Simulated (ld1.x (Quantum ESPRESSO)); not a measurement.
# Pseudopotential generation for gold: PAW, PBE

Task: generate the file, and judge it by its errors in other configurations, its logarithmic derivatives, its ghosts and its cutoff.

The numbers are computed with ld1.x (Quantum ESPRESSO) 7.5 (PBE, scalar-relativistic, spin-unpolarised reference atom).

### 1 The atom and the settings

The settings as typed:

- element: gold (Au, Z = 79)
- type: PAW
- frozen core: [Kr] 4d10 4f14
- valence charge: 19
- reference configuration: 5s2 5p6 5d10 6s0.75 6p0 (charge +0.25)
- partial waves: 5s (bound): rcut 1.40, rcutus 1.80 bohr; 6s (bound): rcut 1.40, rcutus 1.80 bohr; 5p (bound): rcut 1.80, rcutus 1.90 bohr; 6p (bound, empty): rcut 1.80, rcutus 1.90 bohr; 5d (bound): rcut 1.15, rcutus 1.50 bohr; 5d channel at 0.75 Ry: rcut 1.15, rcutus 1.50 bohr
- local potential: all-electron potential smoothed inside 0.82 bohr (lloc = -2)
- core correction: Bessel-smoothed model core inside 1.35 bohr
- augmentation charge: PSQ, inside the norm-conserving radii

An earlier all-electron run gives the scale for the radii.

All-electron outer shells of the reference configuration (PBE, scalar-relativistic, ld1.x):

```json
{"shell": "4d", "level (eV)": "-327.89", "outermost node (bohr)": "0.20", "outermost maximum (bohr)": "0.41"}
{"shell": "5s", "level (eV)": "-110.37", "outermost node (bohr)": "0.48", "outermost maximum (bohr)": "0.84"}
{"shell": "4f", "level (eV)": "-83.12", "outermost node (bohr)": "–", "outermost maximum (bohr)": "0.37"}
{"shell": "5p", "level (eV)": "-61.80", "outermost node (bohr)": "0.52", "outermost maximum (bohr)": "0.96"}
{"shell": "5d", "level (eV)": "-8.88", "outermost node (bohr)": "0.56", "outermost maximum (bohr)": "1.21"}
{"shell": "6s", "level (eV)": "-7.54", "outermost node (bohr)": "1.11", "outermost maximum (bohr)": "2.29"}
{"shell": "6p", "level (eV)": "-2.12", "outermost node (bohr)": "1.32", "outermost maximum (bohr)": "3.42"}
```

### 2 Generating the potential

Contents of Au.in:

```
 &input
   title='Au', zed=79., rel=1, dft='PBE', iswitch=3,
   config='[Xe] 4f14 5d10 6s0.75 6p0',
   nld=3, rlderiv=2.05, eminld=-10.0, emaxld=5.0, deld=0.04
 /
 &inputp
   pseudotype=3, lpaw=.true., tm=.true., lloc=-2, rcloc=0.82,
   nlcc=.true., new_core_ps=.true., rcore=1.35,
   which_augfun='PSQ', rmatch_augfun_nc=.true.,
   file_pseudopw='Au.UPF', file_wfcaegen='ae.wfc', file_wfcncgen='nc.wfc', file_beta='beta', file_chi='chi', file_wfcusgen='us.wfc'
 /
6
5S  1  0   2.00   0.00  1.40  1.80  0.0
6S  2  0   0.75   0.00  1.40  1.80  0.0
5P  2  1   6.00   0.00  1.80  1.90  0.0
6P  3  1   0.00   0.00  1.80  1.90  0.0
5D  3  2  10.00   0.00  1.15  1.50  0.0
5D  3  2   0.00   0.75  1.15  1.50  0.0
 &test
   configts(1)='5s2 5p6 5d10 6s0.75 6p0'
 /
```

Run with:

```
$ ld1.x < Au.in > Au.out
```

What the program wrote to Au.out (without the banner and most projector matrices):

```text
     Program LD1 v.7.5
     --------------------------- All-electron run ----------------------------

     Au
     scalar relativistic calculation

     atomic number is 79.00
     dft =PBE   lsd =0 sic =0 latt =0  beta=0.20 tr2=1.0E-14
     Exchange-correlation= PBE
                           (   1   4   3   4   0   0   0)
     mesh =1279 r(mesh) = 100.03820 a.u. xmin = -7.00 dx = 0.01250
     1 Ry =  13.60569312 eV, c = 137.03599908

     n l     nl                  e(Ry)          e(Ha)          e(eV)
     1 0     1S 1( 2.00)     -5937.9982     -2968.9991    -80790.5807
     2 0     2S 1( 2.00)     -1047.7906      -523.8953    -14255.9180
     2 1     2P 1( 6.00)      -905.6816      -452.8408    -12322.4254
     3 0     3S 1( 2.00)      -247.4161      -123.7081     -3366.2678
     3 1     3P 1( 6.00)      -206.2059      -103.1030     -2805.5743
     4 0     4S 1( 2.00)       -53.8164       -26.9082      -732.2101
     4 1     4P 1( 6.00)       -40.3067       -20.1533      -548.4003
     3 2     3D 1(10.00)      -162.2329       -81.1164     -2207.2906
     5 0     5S 1( 2.00)        -8.1124        -4.0562      -110.3747
     5 1     5P 1( 6.00)        -4.5424        -2.2712       -61.8021
     4 2     4D 1(10.00)       -24.0995       -12.0498      -327.8904
     4 3     4F 1(14.00)        -6.1089        -3.0544       -83.1154
     5 2     5D 1(10.00)        -0.6527        -0.3263        -8.8804
     6 0     6S 1( 0.75)        -0.5540        -0.2770        -7.5378
     6 1     6P 1( 0.00)        -0.1555        -0.0777        -2.1154

     final scf error:  1.9E-15 reached in  34 iterations

     Etot =  -38023.628693 Ry,  -19011.814346 Ha, -517337.823415 eV

     Ekin =   42555.753800 Ry,   21277.876900 Ha,  579000.526825 eV
     Encl =  -94615.753375 Ry,  -47307.876687 Ha,-1287312.905021 eV
     Eh   =   14760.853741 Ry,    7380.426871 Ha,  200831.646240 eV
     Exc  =    -724.482859 Ry,    -362.241430 Ha,   -9857.091459 eV

     normalization and overlap integrals

     s(1S/1S) =  1.000000  <r> =   0.0169  <r2> =    0.0004  r(max) =   0.0104
     s(2S/2S) =  1.000000  <r> =   0.0711  <r2> =    0.0060  r(max) =   0.0604
     s(2P/2P) =  1.000000  <r> =   0.0642  <r2> =    0.0050  r(max) =   0.0501
     s(3S/3S) =  1.000000  <r> =   0.1838  <r2> =    0.0386  r(max) =   0.1704
     s(3P/3P) =  1.000000  <r> =   0.1851  <r2> =    0.0397  r(max) =   0.1683
     s(4S/4S) =  1.000000  <r> =   0.4070  <r2> =    0.1869  r(max) =   0.3841
     s(4P/4P) =  1.000000  <r> =   0.4335  <r2> =    0.2136  r(max) =   0.4038
     s(3D/3D) =  1.000000  <r> =   0.1677  <r2> =    0.0329  r(max) =   0.1378
     s(5S/5S) =  1.000000  <r> =   0.9271  <r2> =    0.9647  r(max) =   0.8441
     s(5P/5P) =  1.000000  <r> =   1.0733  <r2> =    1.3044  r(max) =   0.9565
     s(4D/4D) =  1.000000  <r> =   0.4584  <r2> =    0.2428  r(max) =   0.4088
     s(4F/4F) =  1.000000  <r> =   0.4987  <r2> =    0.3016  r(max) =   0.3746
     s(5D/5D) =  1.000000  <r> =   1.6080  <r2> =    3.1238  r(max) =   1.2129
     s(6S/6S) =  1.000000  <r> =   2.8016  <r2> =    9.0247  r(max) =   2.2946
     s(6P/6P) =  1.000000  <r> =   4.4437  <r2> =   23.3322  r(max) =   3.4231

     ------------------------ End of All-electron run ------------------------

     --------------------- Generating PAW atomic setup --------------------

      Generating local potential from pseudized AE potential:
      Matching radius rcloc =   0.8200
      Enforcing V''(0)=0 (lloc=-2)

      Local pseudo, rcloc= 0.823 Estimated cut-off energy=    45.99 Ry

      Computing core charge for nlcc:

       r > 1.36 : true rho core
      Core charge pseudized with two Bessel functions
      Integrated core pseudo-charge :   2.83
      Wfc-us  5S rcutus= 1.787  Estimated cut-off energy=    18.25 Ry
      Wfc-us  6S rcutus= 1.787  Estimated cut-off energy=    37.01 Ry
      Wfc-us  5P rcutus= 1.879  Estimated cut-off energy=    24.81 Ry
      Wfc-us  6P rcutus= 1.879  Estimated cut-off energy=    46.16 Ry
      Wfc-us  5D rcutus= 1.500  Estimated cut-off energy=    50.56 Ry
      Wfc-us  5D rcutus= 1.500  Estimated cut-off energy=    54.77 Ry

     Required augmentation: PSQ   radius:    1.900000

     Q pseudized with Bessel functions
     Expected ecutrho=     291.0077 due to l1=  2   l2=  2

     Estimated PAW energy = -962.320303 Ryd

     The PAW screened D coefficients
    13.87511    15.89411     0.00000     0.00000     0.00000     0.00000
    15.89411    13.61763     0.00000     0.00000     0.00000     0.00000
     0.00000     0.00000     1.63589     3.44407     0.00000     0.00000
     0.00000     0.00000     3.44407     2.33890     0.00000     0.00000
     0.00000     0.00000     0.00000     0.00000     1.51939     1.17242
     0.00000     0.00000     0.00000     0.00000     1.17242     0.91219

     The PAW descreened D coefficients (US)
     9.67529     2.10093     0.00000     0.00000     0.00000     0.00000
     2.10093    -2.14966     0.00000     0.00000     0.00000     0.00000
     0.00000     0.00000    10.18109    -1.13044     0.00000     0.00000
     0.00000     0.00000    -1.13044    -2.06890     0.00000     0.00000
     0.00000     0.00000     0.00000     0.00000     1.30856     1.02014
     0.00000     0.00000     0.00000     0.00000     1.02014     0.80073

     ------------------- End of pseudopotential generation -------------------

     [... the all-electron block is printed once more ...]


     Computing logarithmic derivative in   2.03770
     Computing logarithmic derivative in   2.03770
     Computing the partial wave expansion
     R is outside the sphere for l=    0 j= 0.00
     R is outside the sphere for l=    0 j= 0.00
     R is outside the sphere for l=    1 j= 0.00
     R is outside the sphere for l=    1 j= 0.00
     R is outside the sphere for l=    2 j= 0.00
     R is outside the sphere for l=    2 j= 0.00

     ---------------------- Testing the pseudopotential ----------------------

     Au
     scalar relativistic calculation

     atomic number is 79.00   valence charge is 19.00
     dft = SLA  PW   PBX  PBC   lsd =0 sic =0 latt =0  beta=0.20 tr2=1.0E-14
     mesh =1279 r(mesh) = 100.03820 xmin = -7.00 dx = 0.01250

     n l     nl             e AE (Ry)        e PS (Ry)    De AE-PS (Ry)
     1 0     5S   1( 2.00)       -8.11239       -8.11237       -0.00002
     2 1     5P   1( 6.00)       -4.54237       -4.54235       -0.00002
     3 2     5D   1(10.00)       -0.65270       -0.65270        0.00000
     2 0     6S   1( 0.75)       -0.55402       -0.55401       -0.00000
     3 1     6P   1( 0.00)       -0.15548       -0.15548       -0.00000

     eps = 3.1E-16  iter =  9

     Etot =  -38023.628693 Ry,  -19011.814346 Ha, -517337.823415 eV
     Etotps =  -962.320341 Ry,    -481.160170 Ha,  -13093.035245 eV

     Ekin =     460.393841 Ry,     230.196920 Ha,    6263.977314 eV
     Encl =    -929.058673 Ry,    -464.529337 Ha,  -12640.487199 eV
     Ehrt =     230.827422 Ry,     115.413711 Ha,    3140.567073 eV
     Ecxc =    -724.482931 Ry,    -362.241466 Ha,   -9857.092432 eV
     (Ecc =      -3.905246 Ry,      -1.952623 Ha,     -53.133584 eV)

     ---------------------- End of pseudopotential test ----------------------
```

It took 2 s on 1 thread of Neoverse-V1, shared host. This counts the later configuration tests of the new file too.

All-electron and pseudo partial waves u(r) = r·R(r), from the program's wave files:

| r (bohr) | 6p AE | 6p PS |
| --- | --- | --- |
| 0.095 | 0.0458 | 0.0216 |
| 0.190 | 0.0291 | 0.0827 |
| 0.285 | -0.0952 | 0.1735 |
| 0.380 | -0.1049 | 0.2794 |
| 0.475 | -0.0290 | 0.3836 |
| 0.570 | 0.0650 | 0.4698 |
| 0.665 | 0.1387 | 0.5254 |
| 0.760 | 0.1798 | 0.5424 |
| 0.855 | 0.1897 | 0.5196 |
| 0.950 | 0.1746 | 0.4608 |
| 1.045 | 0.1417 | 0.3751 |
| 1.140 | 0.0976 | 0.2737 |
| 1.235 | 0.0473 | 0.1681 |
| 1.330 | -0.0054 | 0.0682 |
| 1.425 | -0.0579 | -0.0197 |
| 1.520 | -0.1086 | -0.0928 |
| 1.615 | -0.1565 | -0.1520 |
| 1.710 | -0.2011 | -0.2004 |
| 1.805 | -0.2420 | -0.2420 |
| 1.900 | -0.2791 | -0.2791 |
| 1.995 | -0.3126 | -0.3126 |
| 2.090 | -0.3426 | -0.3426 |
| 2.185 | -0.3693 | -0.3693 |
| 2.280 | -0.3927 | -0.3927 |
| 2.375 | -0.4133 | -0.4133 |
| 2.470 | -0.4311 | -0.4311 |

### 3 Testing the new file in other configurations

Contents of Au.test.in:

```
 &input
   title='Au', zed=79., rel=1, dft='PBE', iswitch=2,
   config='[Xe] 4f14 5d10 6s0.75 6p0'
 /
 &test
   file_pseudo='Au.UPF', nconf=8,
   configts(1)='5s2 5p6 5d10 6s0.75 6p0',
   configts(2)='5s2 5p6 5d10 6s1 6p0',
   configts(3)='5s2 5p6 5d10 6s0 6p0',
   configts(4)='5s2 5p6 5d9 6s0 6p0',
   configts(5)='5s2 5p6 5d7 6s0 6p0',
   configts(6)='5s2 5p6 5d9 6s2 6p0',
   configts(7)='5s2 5p6 5d9 6s1 6p1',
   configts(8)='5s2 5p6 5d10 6s0.5 6p0'
 /
```

Run with:

```
$ ld1.x < Au.test.in > Au.test.out
```

Au.test.out, the pseudopotential blocks:

```text
     ---------------------- Testing the pseudopotential ----------------------

     Au
     scalar relativistic calculation

     atomic number is 79.00   valence charge is 19.00
     dft =SLA  PW   PBX  PBC   lsd =0 sic =0 latt =0  beta=0.20 tr2=1.0E-14
     mesh =1279 r(mesh) = 100.03820 xmin = -7.00 dx = 0.01250

     n l     nl             e AE (Ry)        e PS (Ry)    De AE-PS (Ry)
     1 0     5S   1( 2.00)       -8.11239       -8.11237       -0.00002
     2 1     5P   1( 6.00)       -4.54237       -4.54235       -0.00002
     3 2     5D   1(10.00)       -0.65270       -0.65270        0.00000
     2 0     6S   1( 0.75)       -0.55402       -0.55401       -0.00000
     3 1     6P   1( 0.00)       -0.15548       -0.15548       -0.00000

     eps = 3.4E-16  iter =  9

     Etot =  -38023.628693 Ry,  -19011.814346 Ha, -517337.823415 eV
     Etotps =  -962.320341 Ry,    -481.160170 Ha,  -13093.035245 eV

     Ekin =     460.393841 Ry,     230.196920 Ha,    6263.977314 eV
     Encl =    -929.058673 Ry,    -464.529337 Ha,  -12640.487199 eV
     Ehrt =     230.827422 Ry,     115.413711 Ha,    3140.567073 eV
     Ecxc =    -724.482931 Ry,    -362.241466 Ha,   -9857.092432 eV
     (Ecc =      -3.905246 Ry,      -1.952623 Ha,     -53.133584 eV)

     ---------------------- End of pseudopotential test ----------------------

     ---------------------- Testing the pseudopotential ----------------------

     Au
     scalar relativistic calculation

     atomic number is 79.00   valence charge is 19.00
     dft =SLA  PW   PBX  PBC   lsd =0 sic =0 latt =0  beta=0.20 tr2=1.0E-14
     mesh =1279 r(mesh) = 100.03820 xmin = -7.00 dx = 0.01250

     n l     nl             e AE (Ry)        e PS (Ry)    De AE-PS (Ry)
     1 0     5S   1( 2.00)       -7.96492       -7.96431       -0.00061
     2 1     5P   1( 6.00)       -4.39388       -4.39352       -0.00036
     3 2     5D   1(10.00)       -0.50544       -0.50535       -0.00009
     2 0     6S   1( 1.00)       -0.42349       -0.42355        0.00005
     3 1     6P   1( 0.00)       -0.05661       -0.05663        0.00002

     eps = 7.4E-15  iter =  9

     Etot =  -38023.750736 Ry,  -19011.875368 Ha, -517339.483893 eV
     Etotps =  -962.442439 Ry,    -481.221219 Ha,  -13094.696471 eV
     dEtot_ae =      -0.122043 Ry
     dEtot_ps =      -0.122098 Ry,   Delta E=       0.000055 Ry

     Ekin =     460.703651 Ry,     230.351825 Ha,    6268.192491 eV
     Encl =    -932.197632 Ry,    -466.098816 Ha,  -12683.194917 eV
     Ehrt =     233.632055 Ry,     116.816028 Ha,    3178.726045 eV
     Ecxc =    -724.580512 Ry,    -362.290256 Ha,   -9858.420090 eV
     (Ecc =      -3.905246 Ry,      -1.952623 Ha,     -53.133584 eV)

     ---------------------- End of pseudopotential test ----------------------

     ---------------------- Testing the pseudopotential ----------------------

     Au
     scalar relativistic calculation

     atomic number is 79.00   valence charge is 19.00
     dft =SLA  PW   PBX  PBC   lsd =0 sic =0 latt =0  beta=0.20 tr2=1.0E-14
     mesh =1279 r(mesh) = 100.03820 xmin = -7.00 dx = 0.01250

     n l     nl             e AE (Ry)        e PS (Ry)    De AE-PS (Ry)
     1 0     5S   1( 2.00)       -8.59035       -8.59201        0.00166
     2 1     5P   1( 6.00)       -5.02315       -5.02415        0.00100
     3 2     5D   1(10.00)       -1.12658       -1.12690        0.00032
     2 0     6S   1( 0.00)       -0.97100       -0.97085       -0.00015
     3 1     6P   1( 0.00)       -0.49333       -0.49335        0.00002

     eps = 7.9E-16  iter = 10

     Etot =  -38023.059216 Ry,  -19011.529608 Ha, -517330.075284 eV
     Etotps =  -961.750703 Ry,    -480.875352 Ha,  -13085.284928 eV
     dEtot_ae =       0.569477 Ry
     dEtot_ps =       0.569638 Ry,   Delta E=      -0.000161 Ry

     Ekin =     459.293580 Ry,     229.646790 Ha,    6249.007497 eV
     Encl =    -918.868071 Ry,    -459.434035 Ha,  -12501.836993 eV
     Ehrt =     221.991708 Ry,     110.995854 Ha,    3020.351059 eV
     Ecxc =    -724.167920 Ry,    -362.083960 Ha,   -9852.806492 eV
     (Ecc =      -3.905246 Ry,      -1.952623 Ha,     -53.133584 eV)

     ---------------------- End of pseudopotential test ----------------------

     ---------------------- Testing the pseudopotential ----------------------

     Au
     scalar relativistic calculation

     atomic number is 79.00   valence charge is 19.00
     dft =SLA  PW   PBX  PBC   lsd =0 sic =0 latt =0  beta=0.20 tr2=1.0E-14
     mesh =1279 r(mesh) = 100.03820 xmin = -7.00 dx = 0.01250

     n l     nl             e AE (Ry)        e PS (Ry)    De AE-PS (Ry)
     1 0     5S   1( 2.00)       -9.55530       -9.54787       -0.00742  !
     2 1     5P   1( 6.00)       -5.97514       -5.97062       -0.00452
     3 2     5D   1( 9.00)       -2.00902       -2.00732       -0.00170
     2 0     6S   1( 0.00)       -1.67262       -1.67241       -0.00021
     3 1     6P   1( 0.00)       -1.07406       -1.07676        0.00270

     eps = 8.4E-15  iter = 14

     Etot =  -38021.500442 Ry,  -19010.750221 Ha, -517308.867094 eV
     Etotps =  -960.192158 Ry,    -480.096079 Ha,  -13064.079839 eV
     dEtot_ae =       2.128250 Ry
     dEtot_ps =       2.128183 Ry,   Delta E=       0.000067 Ry

     Ekin =     460.274392 Ry,     230.137196 Ha,    6262.352126 eV
     Encl =    -902.897591 Ry,    -451.448796 Ha,  -12284.547549 eV
     Ehrt =     205.758157 Ry,     102.879079 Ha,    2799.482344 eV
     Ecxc =    -723.327115 Ry,    -361.663558 Ha,   -9841.366760 eV
     (Ecc =      -3.905246 Ry,      -1.952623 Ha,     -53.133584 eV)

     ---------------------- End of pseudopotential test ----------------------
```

4 tests gave no usable energy difference (5s2 5p6 5d7 6s0 6p0; 5s2 5p6 5d9 6s2 6p0; 5s2 5p6 5d9 6s1 6p1; 5s2 5p6 5d10 6s0.5 6p0); the test run stopped with "negative rho".

The tests as a table, with energies relative to 5s2 5p6 5d10 6s0.75 6p0.

```tsv
valence configuration	charge	ΔE all-electron (eV)	error AE − PS (meV)
5s2 5p6 5d10 6s1 6p0	0	-1.660	+0.7
5s2 5p6 5d10 6s0 6p0	+1	7.748	-2.2
5s2 5p6 5d9 6s0 6p0	+2	28.956	+0.9
```

### 4 Does it scatter like the atom?

Taken from the files of the generation run. The phase is arctan(r·u′/u) with u = r·R, unwrapped, with energies in Ry. A pole is an energy at which the radial function vanishes at the test radius. The pseudo phase is shifted by a multiple of π to meet the all-electron one at the reference energy. Levels narrower than the energy grid can be missing from the poles. Left out: p, where the overlap operator is not positive , so their phases aren't trusted. The last column is the largest difference on the grid between −1 and +1 Ry.

| channel | radius (bohr) | reference (Ry) | poles AE | poles PS | window around the reference with phases within 0.05 rad (Ry) | largest difference near zero (rad) |
| --- | --- | --- | --- | --- | --- | --- |
| s | 2.04 | -0.55 | -8.03 | -8.03, -6.21 | above -6.0 | 0.014 |
| d | 2.04 | -0.65 | 0.49 | 0.49 | the whole range | 0.000 |

Phases (rad) along the scan:

| E (Ry) | s AE | s PS | d AE | d PS |
| --- | --- | --- | --- | --- |
| -10.00 | 1.387 | 4.526 | 1.412 | 1.412 |
| -9.52 | 1.375 | 4.514 | 1.407 | 1.407 |
| -9.04 | 1.357 | 4.494 | 1.403 | 1.403 |
| -8.56 | 1.303 | 4.438 | 1.398 | 1.398 |
| -8.08 | -1.486 | 1.655 | 1.392 | 1.392 |
| -7.60 | -1.715 | 1.421 | 1.386 | 1.386 |
| -7.12 | -1.746 | 1.383 | 1.379 | 1.379 |
| -6.64 | -1.764 | 1.346 | 1.371 | 1.371 |
| -6.16 | -1.780 | -1.668 | 1.362 | 1.362 |
| -5.68 | -1.794 | -1.772 | 1.352 | 1.352 |
| -5.20 | -1.810 | -1.797 | 1.340 | 1.340 |
| -4.72 | -1.828 | -1.818 | 1.325 | 1.325 |
| -4.24 | -1.849 | -1.841 | 1.307 | 1.307 |
| -3.76 | -1.874 | -1.867 | 1.284 | 1.284 |
| -3.28 | -1.905 | -1.899 | 1.253 | 1.252 |
| -2.80 | -1.945 | -1.940 | 1.207 | 1.207 |
| -2.32 | -2.000 | -1.996 | 1.135 | 1.135 |
| -1.84 | -2.078 | -2.075 | 0.994 | 0.994 |
| -1.36 | -2.197 | -2.195 | 0.622 | 0.621 |
| -0.88 | -2.398 | -2.397 | -0.492 | -0.493 |
| -0.40 | -2.757 | -2.757 | -1.240 | -1.240 |
| 0.08 | -3.319 | -3.313 | -1.474 | -1.474 |
| 0.56 | -3.848 | -3.835 | -1.583 | -1.583 |
| 1.04 | -4.167 | -4.152 | -1.652 | -1.652 |
| 1.52 | -4.347 | -4.332 | -1.705 | -1.705 |
| 2.00 | -4.457 | -4.441 | -1.753 | -1.753 |
| 2.48 | -4.531 | -4.514 | -1.802 | -1.803 |
| 2.96 | -4.583 | -4.566 | -1.859 | -1.859 |
| 3.44 | -4.623 | -4.606 | -1.930 | -1.931 |
| 3.92 | -4.656 | -4.637 | -2.031 | -2.034 |
| 4.40 | -4.682 | -4.662 | -2.189 | -2.195 |
| 4.88 | -4.705 | -4.683 | -2.468 | -2.483 |

### 5 Plane-wave convergence, by spherical Bessel functions

A separate test, outside the generator: the pseudo-atom's Hamiltonian at the reference potential is diagonalised in spherical Bessel functions j_l(qr) that vanish at 20 bohr, with q² up to the cutoff.

No cutoffs are read. The overlap operator is not positive in p (lowest eigenvalue -0.281), so the test is not defined there. Ghost test: ghost state, bound below the all-electron valence or empty levels of the same l: s at -85.0 eV (p not tested).

### 6 Results

| quantity | value |
| --- | --- |
| cutoffs | not determined |
| bound ghosts | s at -84.99 eV |
| largest test error (AE − PS) | -2.2 meV, for 5s2 5p6 5d10 6s0 6p0 (4 tests unsolved) |
| largest phase difference near zero energy, channels read | 0.014 rad |
| lowest eigenvalue of the overlap (Bessel basis) | -0.281 (p) |
| density cutoff estimated by the generator | 291 Ry |

What this shows: A bound ghost (s) makes it unfit for use: electrons can fall into a state that the atom doesn't have. The overlap operator is not positive definite in p, so a plane-wave run would break down once the basis is large enough. By total energies transferability is very good where solved: the largest error is 2.2 meV on 7.7 eV, for 5s2 5p6 5d10 6s0 6p0. Atomic tests can pass in spite of a ghost, since they solve only for the levels asked. The test run broke off, so later configurations gave nothing; the verdict rests on few tests. No cutoffs are read. Near zero energy the phases of the channels with partial waves that could be evaluated agree within 0.014 rad. The pseudo curves have a pole with no partner nearby in the atom's: s at -6.21 Ry. 
